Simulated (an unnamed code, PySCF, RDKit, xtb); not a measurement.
**InBr2Cl: ranking a sample of isomers**

Which of a sample of isomers of InBr2Cl is the most stable in the gas at 298.15 K, and what are its properties? One structure proposed beforehand is put among the starts (marked given), to see whether the search confirms or beats it.

Plan: many cheap relaxations first (GFN2-xTB), then density-functional screening, relaxation at PBE0-D4/def2-SVP, vibrations and a final energy. The numbers are computed, not measured.

## Step 1: Candidates

Isomers were drawn by moving bonds and hydrogen atoms under normal valences; this is a sample, not all of them. O–O, O–halogen and N–halogen bonds and N–N–N chains are not drawn. That gives 1 candidate.

```csv
label,SMILES,spin
c736,[Cl][In]([Br])[Br],singlet
```

Candidates are built by distance geometry, with a force field where one applies, in up to four conformers (letters a to d).

## Step 2: First filter: tight binding

All 2 starts are relaxed the same way. One of them, c736a (given structure), in full:

The input, start.xyz:

```xyz
4
c736a
Br     2.201540    -0.776580     0.769040
Br    -0.213550     1.792750    -1.664920
Cl    -1.942040    -0.992590     0.875300
In    -0.045940    -0.023580     0.020580
```

Run with:

```console
$ xtb start.xyz --gfn 2 --opt
```

The log of the run (excerpt; [...] marks lines left out):

```text
* xtb version 6.7.1
[...]
          :  # basis functions                  40          :
[...]
          :  # electrons                        24          :
[...]
          :  Hamiltonian                  GFN2-xTB          :
[...]
          :  net charge                          0          :
          :  unpaired electrons                  0          :
[...]
   *** convergence criteria satisfied after 14 iterations ***
[...]
   *** GEOMETRY OPTIMIZATION CONVERGED AFTER 1 ITERATIONS ***
[...]
   *** convergence criteria satisfied after 3 iterations ***
[...]
         ::                     SUMMARY                     ::
         :::::::::::::::::::::::::::::::::::::::::::::::::::::
         :: total energy             -14.102491950368 Eh    ::
         :: gradient norm              0.000455599400 Eh/a0 ::
         :: HOMO-LUMO gap              2.703901874826 eV    ::
         ::.................................................::
         :: SCC energy               -14.112404558910 Eh    ::
         :: -> isotropic ES            0.014968228034 Eh    ::
         :: -> anisotropic ES          0.001290852000 Eh    ::
         :: -> anisotropic XC         -0.010443297332 Eh    ::
         :: -> dispersion             -0.004095226499 Eh    ::
         :: repulsion energy           0.009912608542 Eh    ::
         :: add. restraining           0.000000000000 Eh    ::
         :: total charge              -0.000000000000 e     ::
         :::::::::::::::::::::::::::::::::::::::::::::::::::::
[...]
        12        2.0000           -0.4518811             -12.2963 (HOMO)
        13                         -0.3525145              -9.5924 (LUMO)
[...]
     #   Z          covCN         q      C6AA      α(0)
     1  35          0.811    -0.076   186.793    22.035
     2  35          0.811    -0.076   186.779    22.034
     3  17          0.787    -0.086   101.698    15.427
     4  49          2.410     0.238   284.009    32.730
[...]
     #   Z sym  total        # sym  WBO       # sym  WBO       # sym  WBO
 ---------------------------------------------------------------------------
     1  35      1.416 --     4      1.032     2      0.195     3      0.190
     2  35      1.417 --     4      1.033     1      0.195     3      0.190
     3  17      1.444 --     4      1.065     1      0.190     2      0.190
     4  49      3.129 --     3      1.065     2      1.033     1      1.032
 ---------------------------------------------------------------------------
[...]
molecular dipole:
                 x           y           z       tot (Debye)
 q only:        0.008       0.006      -0.005
   full:       -0.945      -0.484       0.426       2.909
molecular quadrupole (traceless):
[...]
          | TOTAL ENERGY              -14.102491950368 Eh   |
          | GRADIENT NORM               0.000455599400 Eh/α |
          | HOMO-LUMO GAP               2.703901874826 eV   |
           -------------------------------------------------
[...]
```

## Step 3: What the search left

2 of the 2 relaxations converged; 1 ended on a minimum already found. 1 distinct structure remains:

```csv
label,start,SMILES after,spin,energy (kcal/mol)
c736a,given,[Cl][In]([Br])[Br],singlet,0.0
```

## Step 4: Second filter: single points

A choice of the minima (the low ones first, few conformers of a pattern, up to a cap) and the lowest that fell apart get a single point at r2SCAN-D4/def2-SVP on the tight-binding geometry, and one at HF/STO-3G for comparison. The lowest singlets are also tried as triplets at the same geometry (label ending in t). The first, c736a:

The input, input.yaml:

```yaml
crystal:
  periodic: [false, false, false]
  atoms:
    - {symbol: Br, position_ang: [2.201540, -0.776580, 0.769040]}
    - {symbol: Br, position_ang: [-0.213550, 1.792750, -1.664920]}
    - {symbol: Cl, position_ang: [-1.942040, -0.992590, 0.875300]}
    - {symbol: In, position_ang: [-0.045940, -0.023580, 0.020580]}
basis:
  gaussian:
    orbitals: def2-SVP
hamiltonian:
  xc: {name: r2SCAN}
  dispersion: d4
scf:
  lower_state_search: off
output:
  orbitals: {seedname: orbitals}
```

Run with:

```console
$ dft run input.yaml --threads 2 --pin off --max-ram 5220MiB --events-out events.jsonl --progress --plain --runs-dir runs
```

The log of the run (excerpt; [...] marks lines left out):

```text
Warning: RAYON_NUM_THREADS=2 ignored (pool sized by the plan → 2); use --threads N
Functional definition: r2SCAN
  name "r2SCAN"
[...]
1201 factors; their error is unknown
[...]
mean field -157773.33877220 eV, -5798.0632572682 hartree, gradient 7.5e-6 eV, S^2 0.000000; 0 other end points of the search recorded, 0 dependent functions left out
reference -157773.33878436 eV, -5798.0632577151 hartree; 54, 54 occupied and 54, 54 virtual orbitals, 1201 factors
Total energy: -157773.37211502 eV, -5798.0644825945 hartree
Checks for a lower state left out: stability, starts, cluster_reference, orbital_swaps, neighbouring_geometries, increment
```

Wall time 1.9 s (2 threads of Arm Neoverse V2, shared host).

Relative energies in kcal/mol, each column from its lowest structure that stays in one piece:

```csv
label,SMILES,spin,GFN2-xTB,HF/STO-3G,r2SCAN-D4/def2-SVP
c736a,[Cl][In]([Br])[Br],singlet,0.0,0.0,0.0
c736at,[Cl][In]([Br])[Br],triplet,–,–,89.5
```

## Step 5: Refinement at PBE0-D4/def2-SVP

2 candidates are relaxed at PBE0-D4/def2-SVP (chosen among the lowest in one piece, with other spins of them). The first, c736a:

The input, input.yaml:

```yaml
crystal:
  periodic: [false, false, false]
  atoms:
    - symbol: Br
      position_ang: [2.201540, -0.776580, 0.769040]
    - symbol: Br
      position_ang: [-0.213550, 1.792750, -1.664920]
    - symbol: Cl
      position_ang: [-1.942040, -0.992590, 0.875300]
    - symbol: In
      position_ang: [-0.045940, -0.023580, 0.020580]
basis:
  gaussian:
    orbitals: def2-SVP
relax:
  f_tol: 0.003
hamiltonian:
  xc: pbe0
  dispersion: d4
scf:
  lower_state_search: "off"
```

Run with:

```console
$ dft run input.yaml --threads 2 --pin off --max-ram 5220MiB --events-out events.jsonl --progress --plain --runs-dir runs
```

The log of the run (excerpt; [...] marks lines left out):

```text
Warning: RAYON_NUM_THREADS=2 ignored (pool sized by the plan → 2); use --threads N
[...]
Functional definition: PBE0
  name "PBE0"
[...]
1183 factors; integrals over basis functions are off by at most 2.0e-4 eV
[...]
mean field -157752.26319762 eV, -5797.2887441879 hartree, gradient 8.9e-6 eV, S^2 0.000000; 0 other end points of the search recorded, 0 dependent functions left out
[...]
reference -157752.26322877 eV, -5797.2887453328 hartree; 54, 54 occupied and 54, 54 virtual orbitals, 1183 factors
relax step   1: F+E_penalty+E_count = -157752.39550247 eV  Δ(F+E_penalty+E_count) = +0.000e0 eV  max|allowed force component| = 7.001e-1 eV/Å  Δτ_max = 0.0000 Å  (13 SCF iters, accepted)
[...]
relax step   3: F+E_penalty+E_count = -157752.41401460 eV  Δ(F+E_penalty+E_count) = -5.912e-3 eV  max|allowed force component| = 9.965e-3 eV/Å  Δτ_max = 0.0251 Å  (19 SCF iters, accepted)
[...]
relax step   4: F+E_penalty+E_count = -157752.41402479 eV  Δ(F+E_penalty+E_count) = -1.018e-5 eV  max|allowed force component| = 1.027e-4 eV/Å  Δτ_max = 0.0008 Å  (12 SCF iters, accepted)
Total energy: -157752.41405592 eV, -5797.2942881284 hartree
Atom 0 at     2.182269    -0.782445     0.773962 Å, force     0.000082    -0.000025     0.000028 eV/Å
Atom 1 at    -0.226759     1.782973    -1.656238 Å, force    -0.000004     0.000068    -0.000061 eV/Å
Atom 2 at    -1.938355    -0.991756     0.874538 Å, force    -0.000103    -0.000052     0.000048 eV/Å
Atom 3 at    -0.017145    -0.008772     0.007738 Å, force     0.000025     0.000010    -0.000016 eV/Å
Dipole moment:     0.076922     0.039357    -0.034702 e Å
Checks for a lower state left out: stability, starts, cluster_reference, orbital_swaps, neighbouring_geometries, increment
```

It took 9 s on 2 threads of Arm Neoverse V2, shared host.

Energy change by step (eV): 0.0000, -0.0126, -0.0185, -0.0185.

After the run. Bond lengths: Br1–In4 2.454 Å, Br2–In4 2.454 Å, Cl3–In4 2.326 Å. Angles: Br1–In4–Br2 121.2°, Br1–In4–Cl3 119.4°, Br2–In4–Cl3 119.4°.

## Step 6: The relaxed candidates

```csv
label,spin,r2SCAN-D4/def2-SVP (kcal/mol),"PBE0-D4/def2-SVP, relaxed (kcal/mol)",time
c736a,singlet,0.0,0.0,9 s
c736at,triplet,89.5,53.4,2.5 min
```

c736a: Bond lengths: Br1–In4 2.454 Å, Br2–In4 2.454 Å, Cl3–In4 2.326 Å. Angles: Br1–In4–Br2 121.2°, Br1–In4–Cl3 119.4°, Br2–In4–Cl3 119.4°.

c736at: Bond lengths: Br1–In4 2.718 Å, Br2–In4 2.718 Å, Cl3–In4 2.379 Å. Angles: Br1–In4–Br2 65.5°, Br1–In4–Cl3 112.9°, Br2–In4–Cl3 112.9°.

## Step 7: Harmonic analysis of the finalists

The lowest few in one piece go on as finalists. Harmonic vibrations at PBE0-D4/def2-SVP test each finalist and give the zero-point energy and the thermal terms. The first, c736a:

The input, input.yaml:

```yaml
crystal:
  periodic: [false, false, false]
  atoms:
    - {symbol: Br, position_ang: [2.182269, -0.782445, 0.773962]}
    - {symbol: Br, position_ang: [-0.226759, 1.782973, -1.656238]}
    - {symbol: Cl, position_ang: [-1.938355, -0.991756, 0.874538]}
    - {symbol: In, position_ang: [-0.017145, -0.008772, 0.007738]}
basis:
  gaussian: {orbitals: def2-SVP}
hamiltonian: {xc: pbe0, dispersion: d4}
scf: {lower_state_search: off}
phonons: {}
```

Run with:

```console
$ dft run input.yaml --threads 2 --pin off --max-ram 5220MiB --events-out events.jsonl --progress --plain --runs-dir runs
```

The log of the run (excerpt; [...] marks lines left out):

```text
Warning: RAYON_NUM_THREADS=2 ignored (pool sized by the plan → 2); use --threads N
[... 2 set-up lines as earlier in the session ...]
[...]
1183 factors; integrals over basis functions are off by at most 2.2e-4 eV
[...]
mean field -157752.28105977 eV, -5797.2894006101 hartree, gradient 8.3e-6 eV, S^2 0.000000; 0 other end points of the search recorded, 0 dependent functions left out
[...]
reference -157752.28109091 eV, -5797.2894017543 hartree; 54, 54 occupied and 54, 54 virtual orbitals, 1183 factors
[...]
1183 factors; integrals over basis functions are off by at most 2.2e-4 eV
mean field -157752.28102264 eV, -5797.2893992455 hartree, gradient 2.2e-6 eV, S^2 0.000000; 0 other end points of the search recorded, 0 dependent functions left out
[...]
reference -157752.28105377 eV, -5797.2894003896 hartree; 54, 54 occupied and 54, 54 virtual orbitals, 1183 factors
[...]
1183 factors; integrals over basis functions are off by at most 2.2e-4 eV
[...]
mean field -157752.28101723 eV, -5797.2893990466 hartree, gradient 2.5e-6 eV, S^2 0.000000; 0 other end points of the search recorded, 0 dependent functions left out
[...]
reference -157752.28104836 eV, -5797.2894001908 hartree; 54, 54 occupied and 54, 54 virtual orbitals, 1183 factors
Total energy: -157752.41405591 eV, -5797.2942881281 hartree
Atom 0 at     2.182269    -0.782445     0.773962 Å, force     0.000082    -0.000026     0.000026 eV/Å
Atom 1 at    -0.226759     1.782973    -1.656238 Å, force    -0.000004     0.000066    -0.000061 eV/Å
Atom 2 at    -1.938355    -0.991756     0.874538 Å, force    -0.000100    -0.000051     0.000045 eV/Å
Atom 3 at    -0.017145    -0.008772     0.007738 Å, force     0.000022     0.000011    -0.000010 eV/Å
Dipole moment:     0.076922     0.039357    -0.034705 e Å
Vibrations: 64.38 82.86 84.93 231.34 291.30 386.13 cm⁻¹, zero-point energy 0.070730 eV
Checks for a lower state left out: stability, starts, cluster_reference, orbital_swaps, neighbouring_geometries, increment
```

Run time: 20 s. Hardware: 2 threads of Arm Neoverse V2, shared host.

## Step 8: Thermal terms of the finalists

At 298.15 K and 1 atm, ideal gas, rigid rotor and harmonic oscillator:

```csv
label,SMILES,spin,point group,lowest mode (cm⁻¹),zero-point (kcal/mol),G − E (kcal/mol)
c736a,[Cl][In]([Br])[Br],singlet,C2v,64,1.6,-20.3
c736at,[Cl][In]([Br])[Br],triplet,Cs,48,1.3,-22.1
```

## Step 9: Last filter: a higher level

Single points at CCSD(T)/def2-SVP + MP2/def2-TZVPP - MP2/def2-SVP on the refined geometries decide the order.

c736a, CCSD(T)/def2-SVP:

input.yaml, as its differences from that of step 7:

```diff
@@ -9,4 +9,2 @@
   gaussian: {orbitals: def2-SVP}
-hamiltonian: {xc: pbe0, dispersion: d4}
-scf: {lower_state_search: off}
-phonons: {}
+correlation: {method: ccsd_t, frozen_orbitals: {Cl: 5, In: 4, Br: 9}}
```

Run with:

```console
$ dft run input.yaml --threads 2 --pin off --max-ram 5220MiB --events-out events.jsonl --progress --plain --runs-dir runs
```

The log of the run (excerpt; [...] marks lines left out):

```text
Warning: RAYON_NUM_THREADS=2 ignored (pool sized by the plan → 2); use --threads N
Functional definition: HF
  name "HF"
[...]
1109 factors; integrals over basis functions are off by at most 2.7e-4 eV
[...]
mean field -157633.99520662 eV, -5792.9424756836 hartree, gradient 6.3e-6 eV, S^2 0.000000; 0 other end points of the search recorded, 0 dependent functions left out
27 core orbitals not correlated: weight in the atoms' cores, before any rotation towards them, 1.000 or more for the frozen orbitals, at most 0.000 for the correlated occupied ones
reference -157633.99520662 eV, -5792.9424756836 hartree; 27, 27 occupied and 54, 54 virtual orbitals, 1109 factors
second order -18.04285472 eV of doubles, -0.00000000 eV of singles
cycle   1  -18.12590632 eV  change   -8.3e-2 eV  update   8.0e-2
[...]
cycle   8  -18.50429048 eV  change   -3.8e-5 eV  update   2.4e-5
perturbative correction -0.43286974 eV, -0.0159076696 hartree
Total energy: -157652.93236684 eV, -5793.6384034857 hartree
```

Run time: 5.7 s. Hardware: 2 threads of Arm Neoverse V2, shared host.

## Step 10: c736a at MP2/def2-TZVPP

The input, input.yaml:

```yaml
crystal:
  periodic: [false, false, false]
  atoms:
    - symbol: Br
      position_ang: [2.182269, -0.782445, 0.773962]
    - symbol: Br
      position_ang: [-0.226759, 1.782973, -1.656238]
    - symbol: Cl
      position_ang: [-1.938355, -0.991756, 0.874538]
    - symbol: In
      position_ang: [-0.017145, -0.008772, 0.007738]
basis:
  gaussian:
    orbitals: def2-TZVPP
correlation:
  method: mp2
  frozen_orbitals: {Cl: 5, In: 4, Br: 9}
```

Run with:

```console
$ dft run input.yaml --threads 2 --pin off --max-ram 5220MiB --events-out events.jsonl --progress --plain --runs-dir runs
```

The log of the run:

```text
Warning: RAYON_NUM_THREADS=2 ignored (pool sized by the plan → 2); use --threads N
[... 2 set-up lines as earlier in the session ...]
  exchange = exact_x
  correlation = 0
1386 factors; integrals over basis functions are off by at most 9.6e-4 eV
mean field evaluation 1: about -157654.3218 eV, gradient 2.0e1 eV
mean field evaluation 2: about -157654.3605 eV, gradient 2.1e1 eV
mean field evaluation 4: about -157655.6849 eV, gradient 1.5e0 eV
mean field evaluation 8: about -157655.7003 eV, gradient 6.5e-5 eV
mean field -157655.70029932 eV, -5793.7401231284 hartree, gradient 2.2e-6 eV, S^2 0.000000; 0 other end points of the search recorded, 0 dependent functions left out
27 core orbitals not correlated: weight in the atoms' cores, before any rotation towards them, 1.000 or more for the frozen orbitals, at most 0.000 for the correlated occupied ones
reference -157655.70029932 eV, -5793.7401231284 hartree; 27, 27 occupied and 134, 134 virtual orbitals, 1386 factors
second order -27.13825275 eV of doubles, -0.00000000 eV of singles
Total energy: -157682.83855207 eV, -5794.7374355220 hartree
```

Wall time 5.1 s (2 threads of Arm Neoverse V2, shared host).

## Step 11: c736at at CCSD(T)/def2-SVP

The input, input.yaml:

```yaml
crystal:
  periodic: [false, false, false]
  atoms:
    - symbol: Br
      position_ang: [2.058692, -0.088087, 0.455393]
    - symbol: Br
      position_ang: [0.401569, 1.675120, -1.219036]
    - symbol: Cl
      position_ang: [-2.065646, -0.774683, 1.228531]
    - symbol: In
      position_ang: [-0.394604, -0.812349, -0.464887]
basis:
  gaussian: {orbitals: def2-SVP}
magnetization: {spin_polarized: true, initial_magnetization: 2}
correlation: {method: ccsd_t, frozen_orbitals: {Cl: 5, In: 4, Br: 9}}
scf: {omitted_lower_state_checks: [cluster_reference]}
```

Run with:

```console
$ dft run input.yaml --threads 2 --pin off --max-ram 5220MiB --events-out events.jsonl --progress --plain --runs-dir runs
```

The log of the run (excerpt; [...] marks lines left out):

```text
Warning: RAYON_NUM_THREADS=2 ignored (pool sized by the plan → 2); use --threads N
[... 2 set-up lines as earlier in the session ...]
[...]
1109 factors; integrals over basis functions are off by at most 2.3e-4 eV
[...]
mean field -157631.50629829 eV, -5792.8510099898 hartree, gradient 3.6e-6 eV, S^2 2.026353; 5 other end points of the search recorded, 0 dependent functions left out
27 core orbitals not correlated: weight in the atoms' cores, before any rotation towards them, 1.000 or more for the frozen orbitals, at most 0.000 for the correlated occupied ones
reference -157631.50629829 eV, -5792.8510099898 hartree; 28, 26 occupied and 53, 55 virtual orbitals, 1109 factors
second order -17.72257401 eV of doubles, -0.00000000 eV of singles
cycle   1  -17.86283911 eV  change   -1.4e-1 eV  update   8.7e-2
[...]
cycle  12  -18.29212749 eV  change    2.6e-5 eV  update   3.3e-5
perturbative correction -0.46003395 eV, -0.0169059359 hartree
Total energy: -157650.25845974 eV, -5793.5401392122 hartree
Checks for a lower state left out: cluster_reference
```

Wall time 56 s (2 threads of Arm Neoverse V2, shared host); peak memory 1.1 GiB.

## Step 12: Free energies and the winner

Energies in kcal/mol from c736a; G adds the thermal terms to the CCSD(T)/def2-SVP + MP2/def2-TZVPP - MP2/def2-SVP energy. The columns left of the relaxed level are at the tight-binding geometries.

```csv
label,SMILES,spin,r2SCAN-D4/def2-SVP,PBE0-D4/def2-SVP,HF/def2-SVP,MP2/def2-SVP,CCSD(T)/def2-SVP + MP2/def2-TZVPP - MP2/def2-SVP,G,share at equilibrium,T1
c736a,[Cl][In]([Br])[Br],singlet,0.0,0.0,0.0,0.0,0.0,0.0,100.0 %,0.008
c736at,[Cl][In]([Br])[Br],triplet,89.5,53.4,57.4,64.8,63.1,61.3,< 0.1 %,0.011
```

Lowest found: c736a, `[Cl][In]([Br])[Br]`, a singlet of point group C2v. Bond lengths: Br1–In4 2.454 Å, Br2–In4 2.454 Å, Cl3–In4 2.326 Å. Angles: Br1–In4–Br2 121.2°, Br1–In4–Cl3 119.4°, Br2–In4–Cl3 119.4°.

```xyz
4

Br    2.1823   -0.7824    0.7740
Br   -0.2268    1.7830   -1.6562
Cl   -1.9384   -0.9918    0.8745
In   -0.0171   -0.0088    0.0077
```

## Step 13: Density, orbitals and dipole (PBE0/def2-TZVPD)

The input, input.yaml:

```yaml
crystal:
  periodic: [false, false, false]
  atoms:
    - symbol: Br
      position_ang: [2.182269, -0.782445, 0.773962]
    - symbol: Br
      position_ang: [-0.226759, 1.782973, -1.656238]
    - symbol: Cl
      position_ang: [-1.938355, -0.991756, 0.874538]
    - symbol: In
      position_ang: [-0.017145, -0.008772, 0.007738]
basis:
  gaussian:
    orbitals: def2-TZVPD
hamiltonian:
  xc: pbe0
output:
  forces: true
  orbitals: {seedname: orbitals}
```

Run with:

```console
$ dft run input.yaml --threads 2 --pin off --max-ram 5220MiB --events-out events.jsonl --progress --plain --runs-dir runs
```

The log of the run (excerpt; [...] marks lines left out):

```text
Warning: RAYON_NUM_THREADS=2 ignored (pool sized by the plan → 2); use --threads N
[... 2 set-up lines as earlier in the session ...]
[...]
1765 factors; their error is unknown
[...]
mean field -157773.88025657 eV, -5798.0831564517 hartree, gradient 4.4e-5 eV, S^2 0.000000; 0 other end points of the search recorded, 0 dependent functions left out
[...]
reference -157773.88030579 eV, -5798.0831582608 hartree; 54, 54 occupied and 162, 162 virtual orbitals, 1765 factors
Total energy: -157773.88030579 eV, -5798.0831582608 hartree
Atom 0 at     2.182269    -0.782445     0.773962 Å, force    -0.220584     0.075411    -0.074826 eV/Å
Atom 1 at    -0.226759     1.782973    -1.656238 Å, force     0.018255    -0.178932     0.166112 eV/Å
Atom 2 at    -1.938355    -0.991756     0.874538 Å, force     0.282853     0.144721    -0.127616 eV/Å
Atom 3 at    -0.017145    -0.008772     0.007738 Å, force    -0.080524    -0.041200     0.036330 eV/Å
Dipole moment:     0.085308     0.043647    -0.038489 e Å
```

Run time: 12 s. Hardware: 2 threads of Arm Neoverse V2, shared host; peak memory 0.96 GiB.

(Part 1 of 2 ends here.)
